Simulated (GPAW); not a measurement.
# CsClO2 (Cmcm) in GPAW: single point with PBEsol

Aim: the single point of CsClO2 with PBEsol.

Everything below comes from runs of GPAW 26.7.0. Logs are shortened: lines on timing, memory, paths and dates and some standing lists are left out, and cuts for length are marked. The log counts tension as positive stress, the text compression.

### 1 The crystal as given

Symmetry: Cmcm, No. 63, orthorhombic system. Conventional cell: a = 6.768 Å, b = 6.844 Å, c = 8.574 Å, α = 90.00°, β = 90.00°, γ = 90.00°. Around Cs (site symmetry 2/m) lie 8 O at 3.18 to 3.43 Å. Cl (site symmetry m2m) is surrounded by 2 O at 1.58 Å. O (site symmetry m) is surrounded by 1 Cl at 1.58 Å.

The cell comes from a database or a generator and needn't be the stable form of this composition.

### 2 Single point, PBEsol

run.py reads:

```python
from ase.dft.bandgap import bandgap
from ase.io import read, write
from ase.units import GPa
from gpaw import GPAW, PW, setup_paths

setup_paths.insert(0, '.')

atoms = read('CsClO2.xyz')

calc = GPAW(mode=PW(800),
            xc='PBEsol',
            kpts={'size': (6, 6, 3), 'gamma': True},
            occupations={'name': 'methfessel-paxton', 'order': 0, 'width': 0.1},
            nbands=47,
            convergence={'density': 1e-05, 'energy': 1e-05},
            maxiter=150,
            txt='gpaw.txt')
atoms.calc = calc
energy = atoms.get_potential_energy()
forces = atoms.get_forces()
stress = atoms.get_stress()
calc.write('gs.gpw')
write('result.traj', atoms)
print(f'Energy: {energy:.6f} eV')
print('Forces (eV/A):')
print(forces.round(4))
print('Stress (GPa):', (stress / GPa).round(3))
print('Fermi level:', round(calc.get_fermi_level(), 4), 'eV')
print(f'Gap: {bandgap(calc)[0]:.4f} eV, direct: {bandgap(calc, direct=True)[0]:.4f} eV')
```

CsClO2.xyz reads:

```xyz
8
Lattice="3.3841850000 -3.4221460000 0.0000000000 3.3841850000 3.4221460000 0.0000000000 0.0000000000 0.0000000000 8.5735950000" Properties=species:S:1:pos:R:3 pbc="T T T"
Cs     3.3841850000      0.0000000000      0.0000000000
Cs     3.3841850000      0.0000000000      4.2867975000
Cl     3.3841850000      3.2566783966      6.4301962500
Cl     3.3841850000     -3.2566783966      2.1433987500
O      1.2986911463     -1.0737633283      6.4301962500
O      5.4696788537     -1.0737633283      6.4301962500
O      1.2986911463      1.0737633283      2.1433987500
O      5.4696788537      1.0737633283      2.1433987500
```

Potentials or basis: PAW data sets generated in the run's folder for this functional, pw.

Run with:

```
$ gpaw-setup -f PBEsol Cl Cs O
$ OMP_NUM_THREADS=1 python run.py
```

gpaw.txt:

```text
__  _  _
 | _ |_)|_||  |
 |__||  | ||/\| - 26.7.0

Input parameters:
  mode=PW(ecut=800.0),
  convergence={'density': 1e-05, 'energy': 1e-05},
  kpts=MonkhorstPack(size=(6, 6, 3), gamma=True),
  maxiter=150,
  nbands=47,
  occupations=Occupations(name='methfessel-paxton', order=0, width=0.1),
  xc=XC(name='PBEsol')

Diagonalizing LCAO Hamiltonian
Converting LCAO to pw mode

                Cl

        O         O

              Cs

          O         O

            Cl
              Cs

Atoms  # Å, Bohr magnetons
|   | symbol |        x |         y |        z |    initial magnetic moments |
|---|--------|----------|-----------|----------|-----------------------------|
| 0 |     Cs | 3.384185 |  0.000000 | 0.000000 | ( 0.0000,  0.0000,  0.0000) |
| 1 |     Cs | 3.384185 |  0.000000 | 4.286797 | ( 0.0000,  0.0000,  0.0000) |
| 2 |     Cl | 3.384185 |  3.256678 | 6.430196 | ( 0.0000,  0.0000,  0.0000) |
| 3 |     Cl | 3.384185 | -3.256678 | 2.143399 | ( 0.0000,  0.0000,  0.0000) |
| 4 |      O | 1.298691 | -1.073763 | 6.430196 | ( 0.0000,  0.0000,  0.0000) |
| 5 |      O | 5.469679 | -1.073763 | 6.430196 | ( 0.0000,  0.0000,  0.0000) |
| 6 |      O | 1.298691 |  1.073763 | 2.143399 | ( 0.0000,  0.0000,  0.0000) |
| 7 |      O | 5.469679 |  1.073763 | 2.143399 | ( 0.0000,  0.0000,  0.0000) |

Unit cell  # Å
| periodic |        x |         y |        z |  lengths |    angles |
|----------|----------|-----------|----------|----------|-----------|
|      yes | 3.384185 | -3.422146 | 0.000000 | 4.812878 | 90.000000 |
|      yes | 3.384185 |  3.422146 | 0.000000 | 4.812878 | 90.000000 |
|      yes | 0.000000 |  0.000000 | 8.573595 | 8.573595 | 90.639106 |

Number of symmetries: 4
Symmetry operations  # r_c * U_cc + t_c -> r_c
|   | kind |            matrix            |
|---|------|------------------------------|
| 0 |  E   |  1, 0, 0,  0, 1, 0,  0, 0, 1 |
| 1 |  C2  |  0, 1, 0,  1, 0, 0,  0, 0,-1 |
| 2 |  σ   |  0,-1, 0, -1, 0, 0,  0, 0, 1 |
| 3 |  i   | -1, 0, 0,  0,-1, 0,  0, 0,-1 |

BZ-sampling:
  Number of BZ points: 108
  Number of IBZ points: 34

  Monkhorst-Pack size: [6, 6, 3]
  Monkhorst-Pack shift: [0.08333333333333333, 0.08333333333333333, 0.0]

K-points  # in reciprocal-cell coordinates
|     |                                coordinates |     weight |
|-----|--------------------------------------------|------------|
|   0 | (  0.00000000,   0.00000000,   0.00000000) | 0.00925926 |
|   1 | (  0.00000000,   0.00000000,   0.33333333) | 0.01851852 |
|   2 | (  0.16666667,  -0.16666667,  -0.33333333) | 0.01851852 |
|   3 | (  0.16666667,  -0.16666667,   0.00000000) | 0.01851852 |
|   4 | (  0.16666667,  -0.16666667,   0.33333333) | 0.01851852 |
|   5 | (  0.16666667,   0.00000000,  -0.33333333) | 0.03703704 |
|   6 | (  0.16666667,   0.00000000,   0.00000000) | 0.03703704 |
|   7 | (  0.16666667,   0.00000000,   0.33333333) | 0.03703704 |
|   8 | (  0.16666667,   0.16666667,   0.00000000) | 0.01851852 |
|   9 | (  0.16666667,   0.16666667,   0.33333333) | 0.03703704 |
| ... |                                            |            |
|  33 | (  0.50000000,   0.50000000,   0.33333333) | 0.01851852 |

Plane wave coefficients: 10225
Cutoff: 800.0 eV

Spin-components: 1 (collinear spins)
Bands:           47
Projectors:      40
Spin-degeneracy: 2
Datatype:        complex128

Parallelization:
  kpt:    1
  domain: 1
  band:   1

Density:
  Valence electrons: 56.0
  Components: 1
  Grid points: [32 32 56]
  Charge: 0.0  # |e|

Potential:
  Grid points: [32 32 56]

species:
  Cs:
    name:    Caesium
    Z:       55.0
    valence: 9
    core:    46
    charge:  0.0  # [|e|]
    compensation charges:
      type: gauss
      rc: 0.33  # [Å]
      lmax: 2
    cutoffs:
      filter: 2.06  # [Å]
      core: 2.51  # [Å]
    projectors
    | kind |    occ | energy [eV] | rcut [Å] |
    |------|--------|-------------|----------|
    |   5s |  2.000 |     -26.762 |    1.164 |
    |   6s |  1.000 |      -2.083 |    1.164 |
    |   5p |  6.000 |     -13.550 |    1.058 |
    |    p |        |      13.661 |    1.058 |
    |    d |        |       0.000 |    1.058 |

    Using partial waves for Cs as LCAO basis

  Cl:
    name:    Chlorine
    Z:       17.0
    valence: 7
    core:    10
    charge:  0.0  # [|e|]
    compensation charges:
      type: gauss
      rc: 0.25  # [Å]
      lmax: 2
    cutoffs:
      filter: 1.40  # [Å]
      core: 1.49  # [Å]
    projectors
    | kind |    occ | energy [eV] | rcut [Å] |
    |------|--------|-------------|----------|
    |   3s |  2.000 |     -20.615 |    0.794 |
    |   3p |  5.000 |      -8.561 |    0.794 |
    |    s |        |       6.597 |    0.794 |
    |    p |        |      18.651 |    0.794 |
    |    d |        |       0.000 |    0.794 |

    Using partial waves for Cl as LCAO basis

  O:
    name:    Oxygen
    Z:       8.0
    valence: 6
    core:    2
    charge:  0.0  # [|e|]
    compensation charges:
      type: gauss
      rc: 0.21  # [Å]
      lmax: 2
    cutoffs:
      filter: 1.17  # [Å]
      core: 0.83  # [Å]
    projectors
    | kind |    occ | energy [eV] | rcut [Å] |
    |------|--------|-------------|----------|
    |   2s |  2.000 |     -23.808 |    0.688 |
    |   2p |  4.000 |      -8.972 |    0.598 |
    |    s |        |       3.404 |    0.688 |
    |    p |        |      18.239 |    0.598 |
    |    d |        |       0.000 |    0.619 |

    Using partial waves for O as LCAO basis

Reference energy: -456638.215029  # eV

eigensolver:
  PPCG
  Converge bands: occupied
  niter=2

density mixing:
  MSR1-Mixer
  Pratt-step length: 0.05
  Maximum mixing coefficient: 0.75
  Old densities: 10
  SVD Regularization: 0.005
  Good broyden scale: 1.0
  Trust region scale: 1.0
  Backstep threshold: 4.0
  History deletion threshold: 6.0
  Fourier metric: weight=20.0, sigma=0.015

occupation numbers:
  Methfessel-Paxton:
    width: 0.1000  # eV
    order: 0

poisson solver:
  ecut: 6400.0  # eV

xc functional:
  name: PBEsol with 2 nearest neighbor stencil

convergence criteria:
[... 6 lines left out ...]
|iter     | |      energy | eigst |  dens |
|---------|-|-------------|-------|-------|
|iter:   1| |  -38.371510 | +0.67 |       |
|iter:   2| |  -37.269214 | -1.23 | -0.93 |
|iter:   3| |  -33.470750 | -0.92 | -0.99 |
|iter:   4| |  -33.345674 | -2.31 | -1.41 |
|iter:   5| |  -33.319495 | -2.87 | -1.71 |
|iter:   6| |  -33.320454 | -4.26 | -2.52 |
|iter:   7| |  -33.320627 | -5.59 | -3.06 |
|iter:   8| |  -33.320653c| -6.48 | -3.55 |
|iter:   9| |  -33.320653c| -7.79c| -4.40 |
|iter:  10| |  -33.320653c| -7.85c| -4.94 |
|iter:  11| |  -33.320653c| -8.70c| -5.76c|

Converged in 11 steps
Energy contributions relative to reference atoms: (reference = -456638.215029)

Energy contributions:
  Kinetic:          24.049748
  Coulomb:         -18.375721
  Zero:              0.961105
  External:          0.000000
  Xc:              -39.955786
  Entropy:          -0.000000
  Spinorbit:         0.000000
  ----------------------------
  Free energy:     -33.320653
  Extrapolated:    -33.320653

dipole moment: (0.000001, -0.000000, -48.233366)  # |e|*Ang

Fermi level: 4.609
Eigenvalues  # (at kpt = [0.000, 0.000, 0.000])
| band index |      eig [eV] | occ [0-2] |
|------------|---------------|-----------|
|          0 |       -19.486 |     2.000 |
|        ... |               |           |
|         20 |         0.328 |     2.000 |
|         21 |         0.454 |     2.000 |
|         22 |         0.468 |     2.000 |
|         23 |         0.478 |     2.000 |
|         24 |         0.668 |     2.000 |
|         25 |         0.809 |     2.000 |
[... 8 lines left out ...]
|         34 |         8.060 |     0.000 |
|         35 |         8.434 |     0.000 |
|        ... |               |           |
|         46 |        12.557 |     0.000 |

Gap: 2.279 eV
Transition (v -> c):
  (s=0, k=0, n=27, [0.00, 0.00, 0.00]) -> (s=0, k=32, n=28, [0.50, 0.50, 0.00])
Direct/indirect transitions are different
Direct gap: 2.564 eV
Transition at: (s=0, k=32, n=27, [0.50, 0.50, 0.00])

Forces  # eV/Ang
|        x |        y |        z |
|----------|----------|----------|
|  0.00000 |  0.00000 |  0.00000 |  # Cs   0
|  0.00000 |  0.00000 |  0.00000 |  # Cs   1
|  0.00000 | -0.15244 |  0.00002 |  # Cl   2
|  0.00000 |  0.15244 | -0.00002 |  # Cl   3
| -0.04614 |  0.04658 |  0.00000 |  # O    4
|  0.04614 |  0.04658 |  0.00000 |  # O    5
| -0.04614 | -0.04658 | -0.00000 |  # O    6
|  0.04614 | -0.04658 | -0.00000 |  # O    7

Stress tensor  # eV/Ang^3
|         x |         y |         z |
|-----------|-----------|-----------|
|  0.010371 | -0.000000 |  0.000000 |
| -0.000000 |  0.006794 | -0.000000 |
|  0.000000 | -0.000000 |  0.007450 |

# Writing to gs.gpw (mode='')
```

It took 4.6 min on 1 thread of Arm Neoverse V1, shared host; peak memory 0.62 GiB.

What came out:

```yaml
Free_energy: -33.3207 eV
Pressure: -1.3 GPa
Largest_force: 0.152 eV/Å
Band_gap_on_the_k_mesh: 2.28 eV, indirect (least direct gap 2.56 eV)
```

Forces in eV/Å, atoms in the order of the input:
```
Cs   0.000  0.000  0.000
Cs   0.000  0.000  0.000
Cl   0.000 -0.152  0.000
Cl   0.000  0.152  0.000
O   -0.046  0.047  0.000
O    0.046  0.047  0.000
O   -0.046 -0.047  0.000
O    0.046 -0.047  0.000
```

Levels at points of the mesh, in eV from the valence-band top:
| k point | band 26 | band 27 | band 28 | band 29 | band 30 | band 31 |
| --- | --- | --- | --- | --- | --- | --- |
| (0.00, 0.00, 0.00) | -2.42 | -0.20 | 0.00 | 2.98 | 4.08 | 4.17 |
| (0.50, 0.00, 0.00) | -2.31 | -0.37 | -0.24 | 2.51 | 3.01 | 3.94 |
| (0.50, 0.50, 0.00) | -2.28 | -0.53 | -0.29 | 2.28 | 2.71 | 2.77 |

Caveat: spin-orbit coupling is left out, which moves the levels of the heavy elements; an odd mesh through Γ misses points on the zone boundary, where band edges often lie.
